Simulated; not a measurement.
# AlGaN2 (ordered alloy on wurtzite lattice): maximally localised Wannier functions, part 2 of 3

Aim: build maximally localised Wannier functions for AlGaN2 (ordered alloy on wurtzite lattice) from several sets of trial orbitals, and check spreads and centres, and how well the models interpolate the bands. Plan: PBE, anion s p, 6×6×4; PBE, anion s p, 6×6×2; PBE, anion s p, 12×12×4; PBE, anion p, 6×6×4; PBE, cation s and anion p, disentangled, 6×6×4; r2SCAN, anion s p, 6×6×4; r2SCAN, cation s and anion p, disentangled, 6×6×4; r2SCAN, anion p, 6×6×4; HSE06, anion s p, 6×6×4; HSE06, anion p, 6×6×4 (level, trial orbitals, Wannier mesh).

Plane waves, PAW. The steps go on from the part before.

## (5) PBE, anion p, 6×6×4

Input file input.yaml:

```yaml
crystal:
  lattice:
    - [3.1434252264, 0.0, 0.0]
    - [-1.5717126132, 2.722286101, 0.0]
    - [0.0, 0.0, 5.0929780183]
  atoms:
    - { symbol: Al, position: [0.3333333333, 0.6666666667, -0.0027286698] }
    - { symbol: Ga, position: [0.6666666667, 0.3333333333, 0.4992736221] }
    - { symbol: "N", position: [0.3333333333, 0.6666666667, 0.3690348426] }
    - { symbol: "N", position: [0.6666666667, 0.3333333333, 0.8844202052] }
kpoints:
  mp_grid: { grid: [9, 9, 4] }
  band_path:
    path:
      - [[0.0, 0.0, 0.0], [0.5, -5.88338987263e-18, -3.407549765832e-18], [0.3333333333333, 0.3333333333333, -2.271699843888e-18], [0.0, 0.0, 0.0], [-2.741451179969e-36, 1.370725589985e-36, 0.5], [0.5, -5.558965728169e-18, 0.5], [0.3333333333333, 0.3333333333333, 0.5], [-2.741451179969e-36, 1.370725589985e-36, 0.5]]
      - [[0.5, -5.558965728169e-18, 0.5], [0.5, -5.88338987263e-18, -3.407549765832e-18]]
      - [[0.3333333333333, 0.3333333333333, 0.5], [0.3333333333333, 0.3333333333333, -2.271699843888e-18]]
    npoints: 10
hamiltonian:
  xc: pbe
scf:
  occupations: { method: fixed }
  n_extra_bands: 6
output:
  forces: false
  stress: false
  eigenvalues: true
  wannier:
    kmesh: [6, 6, 4]
    projections: [{ species: "N", l: p, shell: 2 }]
    minimise: true
    write_hr: true
    conv_tol: 1.0e-08
    max_iter: 3000
```

Command:

```console
$ dft run input.yaml --threads 4 --pin off --max-ram 3686MiB --backend cpu --events-out ev --progress --plain --runs-dir out
```

The program printed:

```text
Warning: RAYON_NUM_THREADS=4 ignored (pool sized by the plan → 4); use --threads N
scf.n_extra_bands = 6 over 13 filled bands (N_el = 26.0): the run solves 19 bands
Engine: dft, aarch64-unknown-linux-gnu
Pseudopotentials: kind: paw
Pseudopotential: Al, paw, valence charge 3, recommended cutoff 420 eV (normal), Al.paw
Pseudopotential: Ga, paw, valence charge 13, recommended cutoff 420 eV (normal), Ga.paw
Pseudopotential: N, paw, valence charge 5, recommended cutoff 420 eV (normal), N.paw
Functional definition: PBE
  parameter kappa = 0.804
  parameter beta = 0.06672455060314922
  exchange = pbe_x(kappa = kappa, mu = beta*pi^2/3)
  correlation = pbe_c(beta = beta)
Crystal: 4 atoms, lattice volume = 43.582 Å³
Basis set: ecut = 420 eV, 845 PW (Γ)
Bands: 19, of which v1, the nominal top of the filled ones, is band 13 counted from 1 (12 counted from 0)
Symmetry: 6 space group operations
Space group: P3m1 (ITA 156), of the structure as read, at distance tolerance 3.5e-5 Å
k-points: 43 of 324 (time reversal used)
Non-local potential: Al, projectors of the file, l = 0: 2, l = 1: 2, l = 2: 1
Non-local potential: Ga, projectors of the file, l = 0: 2, l = 1: 2, l = 2: 3, l = 3: 1
Non-local potential: N, projectors of the file, l = 0: 2, l = 1: 2, l = 2: 1
PAW form: soft (Blöchl's): semilocal exchange-correlation on the pseudo side does not see the compensation charge
PAW one-centre angular grid: Al, 110 points (default); XC on 64 Gauss nodes
PAW one-centre angular grid: Ga, 590 points (default); XC on 64 Gauss nodes
PAW one-centre angular grid: N, 110 points (default); XC on 64 Gauss nodes
Initial density: superposition of atomic densities (neutral atoms: chi_scale 0, normalization atom), corrected by the library's trained network
Initial wavefunctions: pseudopotential atomic-orbital guess
Functional: x = pbe(κ = 0.804, μ = 0.2195149727645171), c = pbe(β = 0.06672455060314922)
SCF iter   1: F=—  HF=-5092.115197 eV  |F-HF|=—  |Δ(HF+E_count)|=         —  Δρ=1.83e-3  dr2=3.36e-3  ethr=1.77e-3  ⟨swp⟩=4.3  Hψ=3369  notcnv=0  defer=135
preconditioner: auto → none  [insulator: Δε(μ)=2.909 eV  Ē_g=16.837 eV  n_scr=10 (ndim 8)  ℏωp=28.7 eV  f_vac=0.000  ε∞_Penn≈3.9]
SCF iter   2: F=—  HF=-5092.114923 eV  |F-HF|=—  |Δ(HF+E_count)|=   2.74e-4  Δρ=1.92e-3  dr2=1.50e-3  ethr=1.29e-5  ⟨swp⟩=2.5  Hψ=1639  notcnv=0  defer=172
SCF iter   3: F=—  HF=-5092.114631 eV  |F-HF|=—  |Δ(HF+E_count)|=   2.92e-4  Δρ=5.02e-4  dr2=7.76e-5  ethr=5.75e-6  ⟨swp⟩=2.0  Hψ=1053  notcnv=0  defer=172
SCF iter   4: F=—  HF=-5092.114677 eV  |F-HF|=—  |Δ(HF+E_count)|=   4.60e-5  Δρ=2.04e-4  dr2=1.07e-5  ethr=2.99e-7  ⟨swp⟩=2.9  Hψ=1329  notcnv=0  defer=139
SCF iter   5: F=—  HF=-5092.114685 eV  |F-HF|=—  |Δ(HF+E_count)|=   8.07e-6  Δρ=8.54e-5  dr2=1.20e-6  ethr=4.10e-8  ⟨swp⟩=3.0  Hψ=1298  notcnv=0  defer=163
SCF iter   6: F=-5092.114687 eV  HF=-5092.114687 eV  |F-HF|=4.23e-8  |Δ(HF+E_count)|=   2.41e-6  Δρ=1.45e-5  dr2=6.17e-8  ethr=3.85e-10  ⟨swp⟩=6.0  Hψ=3884  notcnv=0
SCF 1 converged in 6 iterations: F = -5092.114687 eV  dr2 = 6.17e-8
NSCF: frozen V_eff on 93 k-points
NSCF: frozen V_eff on 26 k-points
the Wannier pass solved 26 of the 144 points of its mesh, and has the states at the others by symmetry: states obtained by the crystal's operations at points that were solved too leave a residual of 1.45e-13 eV (read by the count's bands and the next), within 5.56e-6 eV
SCF converged after 6 iterations
Free energy (F): -5092.114687 eV
Harris-Foulkes:  -5092.114687 eV  (|F-HF|=4.23e-8)
Internal energy: -5092.114687 eV  (E = F + TS)
E sigma→0 (E₀):  -5092.114687 eV
Fermi energy:    8.575258 eV
--- Per-component energies (eV) ---
  E_band       = 3.106885
  E_kinetic    = 406.982966
  E_local      = -2558.209449  (includes V_loc(G=0)·N_el)
  E_nonlocal   = 529.900321
  E_hartree    = 1163.699518
  E_xc         = -230.808331
  E_vxc        = -242.346103  (∫ρ·V_xc dr)
  E_paw        = -2715.524165  (= ΣΔE_a)
  E_vpaw       = -460.624840  (= ΣTr[D̂ρ^β])
  E_aug_tail   = 0.000144  (compensation charges beyond the density's cutoff)
  E_ewald      = -1688.155690
  E_smearing   = -0.000000  (= −TS)
  E_closure    = -0.000000  (closes the sum)
  Σ components = -5092.114687   (vs F -5092.114687, Δ=0.00e0)
--- Band table (eV; the first three rows and the last of 43) ---
  k-point 0: bands = ["-7.1060", "-5.8260", "-4.6122", "-4.6122", "-4.3382", "-4.3382", "-3.5608", "1.9738", "7.4615", "7.4615", "8.4561", "8.5753", "8.5753", "11.4704", "14.1404", "18.3033", "19.1519", "19.1519", "20.4903"]
  k-point 1: bands = ["-6.9192", "-5.9211", "-4.6122", "-4.6122", "-4.3389", "-4.3389", "-3.9358", "2.8594", "7.1823", "7.5476", "7.5476", "8.4827", "8.4827", "12.4994", "14.2569", "17.9482", "19.1182", "19.1182", "19.2229"]
  k-point 2: bands = ["-6.6176", "-6.1311", "-4.6123", "-4.6123", "-4.3396", "-4.3396", "-4.2671", "4.3648", "5.4870", "7.6558", "7.6558", "8.3680", "8.3680", "13.5088", "14.2455", "17.5917", "18.2172", "19.1955", "19.1955"]
  k-point 42: bands = ["-5.9957", "-5.1250", "-4.5140", "-4.4166", "-4.3628", "-3.7306", "-2.6747", "2.4839", "3.6003", "4.3846", "4.6262", "7.2720", "7.4779", "15.1798", "15.5389", "15.8539", "16.2559", "18.4643", "19.7947"]
Wannier search: line search 1 of at most 3000: gauge-dependent spread (as the search counts it) 0.1252922 Å², largest recent change 1.1e-2 Å² and fall left 1.9e-5 Å² against conv_tol 1.0e-8 Å², 0 stops escaped
```

Run time: 2.4 s. Hardware: 4 threads of Arm Neoverse V1, shared host; peak memory 0.35 GiB.

wannier.win names the bands that the functions span: 8-13 (counted from 1; 13 are filled).

The head of wannier.spreads.toml:

```toml
omega_i_ang2 = 8.556156277949121
omega_d_ang2 = 0.004473878846093299
omega_od_ang2 = 0.11634161452342767
omega_total_ang2 = 8.676971771318643
least_projectability = 0.7082704310605829
b_vectors_match_mmn = true
n_iter = 25
converged = true
rejected_fitted_steps = 0
```

The functions (centres in Å, on-site energies from the top of the filled bands):

```
n       x      y      z  spread (Å²)  on-site (eV)  nearest atoms  distance (Å)
1  -0.116  1.748  1.922        1.513        -2.942             N3          0.14
2   0.116  1.748  1.922        1.513        -2.942             N3          0.14
3   0.000  1.949  1.922        1.513        -2.942             N3          0.14
4   1.572  0.909  4.347        1.548        -2.969             N4          0.16
5   1.572  0.944  4.531        1.295        -2.895             N4          0.04
6   1.572  0.869  4.531        1.296        -2.893             N4          0.05
```

The largest hoppings ⟨m, 0|H|n, R⟩, one of each Hermitian pair (signs follow the phases of the functions):

```
m  n      R  distance (Å)  t (eV)
3  4  0 1 0          2.95   0.842
4  1  1 0 0          2.95   0.828
2  4  0 0 0          2.95   0.828
5  5  1 0 0          3.14   0.713
3  1  1 1 0          2.91  -0.628
3  2  0 1 0          2.91  -0.628
2  1  1 0 0          2.91  -0.628
6  6  0 1 0          3.14   0.514
6  6  1 1 0          3.14   0.512
1  1  1 0 0          3.14   0.442
2  2  1 0 0          3.14   0.442
3  3  0 1 0          3.14   0.442
3  3  1 1 0          3.14   0.442
2  2  0 1 0          3.14   0.442
```

Interpolated bands at the corners of the path, eV from the top of the filled bands:

```csv
point,e1,e2,e3,e4,e5,e6
Γ,-6.60,-1.11,-1.11,-0.12,0.00,0.00
M,-6.10,-4.66,-3.86,-2.46,-2.09,-0.87
K,-5.15,-5.10,-4.05,-2.89,-2.66,-2.62
Γ,-6.60,-1.11,-1.11,-0.12,0.00,0.00
A,-4.21,-3.09,-0.92,-0.92,-0.21,-0.21
L,-6.56,-5.72,-1.95,-1.85,-1.63,-1.42
H,-6.09,-4.97,-4.19,-3.95,-1.30,-1.10
A,-4.21,-3.09,-0.92,-0.92,-0.21,-0.21
L,-6.56,-5.72,-1.95,-1.85,-1.63,-1.42
M,-6.10,-4.66,-3.86,-2.46,-2.09,-0.87
H,-6.09,-4.97,-4.19,-3.95,-1.30,-1.10
K,-5.15,-5.10,-4.05,-2.89,-2.66,-2.62
```

Along the path each interpolated band stays within 0.01, 0.03, 0.03, 0.05, 0.01, 0.01 eV of the nearest computed level, from the lowest band up.

## (6) PBE, cation s and anion p, disentangled, 6×6×4

input.yaml: that of step 5 with these lines changed.

```diff
@@ -22,3 +22,3 @@
   occupations: { method: fixed }
-  n_extra_bands: 6
+  n_extra_bands: 8
 output:
@@ -29,3 +29,6 @@
     kmesh: [6, 6, 4]
-    projections: [{ species: "N", l: p, shell: 2 }]
+    projections:
+      - { species: Ga, l: s, shell: 4 }
+      - { species: Al, l: s, shell: 3 }
+      - { species: "N", l: p, shell: 2 }
     minimise: true
@@ -34 +37,2 @@
     max_iter: 3000
+    disentanglement: { window: [-1.42, 23.47], frozen_window: [1.58, 12.27] }
```

Command:

```console
$ dft run input.yaml --threads 4 --pin off --max-ram 3686MiB --backend cpu --events-out ev --progress --plain --runs-dir out
```

The program printed, shortened:

```text
Warning: RAYON_NUM_THREADS=4 ignored (pool sized by the plan → 4); use --threads N
scf.n_extra_bands = 8 over 13 filled bands (N_el = 26.0): the run solves 21 bands
[...]
[... 4 set-up lines as earlier in the session ...]
[...]
Fermi energy:    8.575262 eV
[...]
--- Band table (eV; the first three rows and the last of 43) ---
  k-point 0: bands = ["-7.1060", "-5.8260", "-4.6122", "-4.6122", "-4.3382", "-4.3382", "-3.5608", "1.9738", "7.4615", "7.4615", "8.4561", "8.5753", "8.5753", "11.4704", "14.1404", "18.3033", "19.1519", "19.1519", "20.4903", "20.8543", "20.8543"]
[...]
Wannier search: line search 1 of at most 3000: gauge-dependent spread (as the search counts it) 0.5193709 Å², largest recent change 4.1e-1 Å² and fall left 6.2e-4 Å² against conv_tol 1.0e-8 Å², 0 stops escaped
```

Run time: 4.3 s. Hardware: 4 threads of Arm Neoverse V1, shared host; peak memory 0.36 GiB.

wannier.win, as written (k points left out):

```
! dft wannier90 interface
! projections by site (counted from 0) and shell: 1 4S, 0 3S, 2 2P, 3 2P
! states of the run's bands (counted from 1): 1-23
num_bands = 23
num_wann  = 8
num_iter  = 2000
conv_tol = 1e-8
conv_window = 5
dis_win_min = -1.42
dis_win_max = 23.47
dis_froz_min = 1.58
dis_froz_max = 12.27
dis_num_iter = 10000
guiding_centres = true
write_hr = true

begin unit_cell_cart
Ang
  3.1434252264235267  0.0  0.0
  -1.5717126132117634  2.722286100979625  0.0
  0.0  0.0  5.0929780183
end unit_cell_cart

begin atoms_frac
Al  0.33333333333333326  0.6666666666666666  -0.0027286698
Ga  0.6666666666666666  0.3333333333333333  0.4992736221
N  0.33333333333333326  0.6666666666666666  0.3690348426
N  0.6666666666666666  0.3333333333333333  0.8844202052
end atoms_frac

mp_grid = 6 6 4
```

The windows are typed on the program's own energy scale, on which the last band filled by count tops at 8.58 eV.

The head of wannier.spreads.toml:

```toml
omega_i_ang2 = 11.430109207488925
omega_d_ang2 = 0.020259548500253147
omega_od_ang2 = 0.49195398299410625
omega_total_ang2 = 11.942322738983284
least_projectability = 0.21234376171272903
b_vectors_match_mmn = true
n_iter = 45
converged = true
rejected_fitted_steps = 1
dis_converged = true
dis_n_iter = 871
dis_n_moved = 0
dis_level_miss = 0.0021688864822569584
```

The functions (centres in Å, on-site energies from the top of the filled bands):

| n | x | y | z | spread (Å²) | on-site (eV) | nearest atoms | distance (Å) |
| --- | --- | --- | --- | --- | --- | --- | --- |
| 1 | 1.572 | 0.907 | 2.767 | 2.022 | 4.048 | Ga2 | 0.22 |
| 2 | 0.000 | 1.815 | 0.286 | 2.214 | 6.544 | Al1 | 0.30 |
| 3 | -0.070 | 1.774 | 1.911 | 1.347 | -2.067 | N3 | 0.09 |
| 4 | 0.070 | 1.774 | 1.911 | 1.347 | -2.067 | N3 | 0.09 |
| 5 | 0.000 | 1.896 | 1.911 | 1.347 | -2.067 | N3 | 0.09 |
| 6 | 1.572 | 0.908 | 4.505 | 1.238 | -1.475 | N4 | 0.00 |
| 7 | 1.576 | 0.925 | 4.484 | 1.214 | -2.365 | N4 | 0.03 |
| 8 | 1.568 | 0.890 | 4.484 | 1.214 | -2.363 | N4 | 0.03 |

The largest hoppings ⟨m, 0|H|n, R⟩, one of each Hermitian pair (signs follow the phases of the functions):

```csv
m,n,R,distance (Å),t (eV)
1,6,0 0 0,1.74,3.105
1,4,0 0 0,1.93,-2.297
1,3,1 0 0,1.93,-2.297
5,1,0 1 0,1.93,-2.296
2,8,0 1 -1,2.01,2.011
7,2,1 0 1,2.01,-1.840
2,5,0 0 0,1.63,1.790
2,3,0 0 0,1.63,1.790
2,4,0 0 0,1.63,1.789
7,2,0 0 1,2.02,1.582
6,2,0 0 1,2.01,-1.159
8,2,0 0 1,2.03,-1.151
6,2,1 0 1,2.01,-1.105
2,6,0 1 -1,2.01,-1.041
```

Interpolated bands at the corners of the path, eV from the top of the filled bands:

| point | e1 | e2 | e3 | e4 | e5 | e6 | e7 | e8 |
| --- | --- | --- | --- | --- | --- | --- | --- | --- |
| Γ | -6.60 | -1.11 | -1.11 | -0.12 | 0.00 | 0.00 | 2.90 | 7.67 |
| M | -6.10 | -4.66 | -3.86 | -2.46 | -2.09 | -0.87 | 6.84 | 10.34 |
| K | -5.15 | -5.10 | -4.05 | -2.89 | -2.66 | -2.62 | 8.43 | 10.95 |
| Γ | -6.60 | -1.11 | -1.11 | -0.12 | 0.00 | 0.00 | 2.90 | 7.67 |
| A | -4.21 | -3.09 | -0.92 | -0.92 | -0.21 | -0.21 | 5.46 | 6.72 |
| L | -6.56 | -5.72 | -1.95 | -1.85 | -1.63 | -1.42 | 6.01 | 8.41 |
| H | -6.09 | -4.97 | -4.19 | -3.95 | -1.30 | -1.10 | 7.34 | 9.96 |
| A | -4.21 | -3.09 | -0.92 | -0.92 | -0.21 | -0.21 | 5.46 | 6.72 |
| L | -6.56 | -5.72 | -1.95 | -1.85 | -1.63 | -1.42 | 6.01 | 8.41 |
| M | -6.10 | -4.66 | -3.86 | -2.46 | -2.09 | -0.87 | 6.84 | 10.34 |
| H | -6.09 | -4.97 | -4.19 | -3.95 | -1.30 | -1.10 | 7.34 | 9.96 |
| K | -5.15 | -5.10 | -4.05 | -2.89 | -2.66 | -2.62 | 8.43 | 10.95 |

Along the path each interpolated band stays within 0.01, 0.01, 0.01, 0.01, 0.01, 0.01, 1.05, 2.06 eV of the nearest computed level, from the lowest band up; bands outside the frozen window needn't match, and between the mesh's points a coarse mesh lets the others stray too.

Misses of an eV or more mean that the model does not follow those bands.

The least projectability is 0.21: some state is hardly reached by the trial orbitals.

## (7) r2SCAN, anion s p, 6×6×4

input.yaml: that of step 6 with these lines changed.

```diff
@@ -19,6 +19,6 @@
 hamiltonian:
-  xc: pbe
+  xc: r2scan
 scf:
   occupations: { method: fixed }
-  n_extra_bands: 8
+  n_extra_bands: 6
 output:
@@ -29,6 +29,3 @@
     kmesh: [6, 6, 4]
-    projections:
-      - { species: Ga, l: s, shell: 4 }
-      - { species: Al, l: s, shell: 3 }
-      - { species: "N", l: p, shell: 2 }
+    projections: [{ species: "N", l: s, shell: 2 }, { species: "N", l: p, shell: 2 }]
     minimise: true
@@ -37,2 +34 @@
     max_iter: 3000
-    disentanglement: { window: [-1.42, 23.47], frozen_window: [1.58, 12.27] }
```

Command:

```console
$ dft run input.yaml --threads 4 --pin off --max-ram 3686MiB --backend cpu --events-out ev --progress --plain --runs-dir out
```

The program printed, shortened:

```text
Warning: RAYON_NUM_THREADS=4 ignored (pool sized by the plan → 4); use --threads N
scf.n_extra_bands = 6 over 13 filled bands (N_el = 26.0): the run solves 19 bands
[...]
[... 1 set-up line as earlier in the session ...]
Pseudopotential: Al, paw, valence charge 3, recommended cutoff 500 eV (meta_gga), Al.paw
Pseudopotential: Ga, paw, valence charge 13, recommended cutoff 500 eV (meta_gga), Ga.paw
Pseudopotential: N, paw, valence charge 5, recommended cutoff 500 eV (meta_gga), N.paw
[...]
E sigma→0 (E₀):  -5104.841078 eV
Fermi energy:    8.316058 eV
[...]
--- Band table (eV; the first three rows and the last of 43) ---
  k-point 0: bands = ["-8.1629", "-6.7978", "-5.2560", "-5.2560", "-4.9611", "-4.9611", "-4.3281", "1.6099", "7.1483", "7.1483", "8.1893", "8.3161", "8.3161", "11.7110", "14.5699", "18.8750", "19.6503", "19.6503", "21.0861"]
[...]
Wannier search: line search 1 of at most 3000: gauge-dependent spread (as the search counts it) 1.5201393 Å², largest recent change 4.6e-1 Å² and fall left 4.7e-3 Å² against conv_tol 1.0e-8 Å², 0 stops escaped
```

Run time: 4.5 s. Hardware: 4 threads of Arm Neoverse V1, shared host; peak memory 0.45 GiB.

wannier.win names the bands that the functions span: 1-2, 8-13 (counted from 1; 13 are filled).

The head of wannier.spreads.toml:

```toml
omega_i_ang2 = 9.661023788414383
omega_d_ang2 = 0.009576795333978573
omega_od_ang2 = 0.7467007462208015
omega_total_ang2 = 10.417301329969163
least_projectability = 0.4915930368137296
b_vectors_match_mmn = true
n_iter = 36
converged = true
rejected_fitted_steps = 0
```

The functions (centres in Å, on-site energies from the top of the filled bands):

| n | x | y | z | spread (Å²) | on-site (eV) | nearest atoms | distance (Å) |
| --- | --- | --- | --- | --- | --- | --- | --- |
| 1 | -0.300 | 1.641 | 2.085 | 1.353 | -6.201 | N3 | 0.40 |
| 2 | 1.572 | 0.907 | 3.922 | 1.096 | -7.920 | N4 | 0.58 |
| 3 | 0.000 | 1.815 | 1.599 | 1.410 | -5.854 | N3 | 0.28 |
| 4 | 0.300 | 1.641 | 2.085 | 1.353 | -6.201 | N3 | 0.40 |
| 5 | 0.000 | 2.162 | 2.085 | 1.353 | -6.201 | N3 | 0.40 |
| 6 | 1.284 | 1.074 | 4.520 | 1.284 | -5.288 | N4 | 0.33 |
| 7 | 1.860 | 1.074 | 4.520 | 1.284 | -5.288 | N4 | 0.33 |
| 8 | 1.572 | 0.575 | 4.520 | 1.284 | -5.288 | N4 | 0.33 |

Along the path each interpolated band stays within 0.00, 0.00, 0.01, 0.02, 0.03, 0.04, 0.01, 0.01 eV of the nearest computed level, from the lowest band up.

[end of part 2 of 3]
